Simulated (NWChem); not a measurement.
# CH₃F₃Si; SMILES F[Si](C)(F)F

Results from NWChem. Medium grid unless said otherwise, to which SCAN and Minnesota functionals are sensitive. Coordinates come from a PBE0/def2-SVP optimisation. Total energies of different functionals are on different scales.

| level | energy (Ha) | highest occupied level (eV) | orbital gap (eV) | dipole (D) |
|---|---|---|---|---|
| PBE/def2-SVP | -628.2875 | -8.76 | 9.08 | 2.44 |
| B3LYP/def2-SVP | -628.7986 | ___ | ___ | 2.54 |
| r2SCAN/def2-SVP | -628.6075 | -9.23 | 10.23 | 2.53 |
| PW6B95/def2-SVP | -629.3994 | -10.55 | 11.68 | 2.59 |
| BLYP/def2-SVP | -628.7224 | -8.62 | 8.92 | 2.40 |
| PBE0/def2-SVP | -628.3265 | -10.45 | 11.64 | 2.60 |

Task: Fill in the missing entries.

Result: 
- B3LYP/def2-SVP, highest occupied level (eV): -10.15
- B3LYP/def2-SVP, orbital gap (eV): 10.98
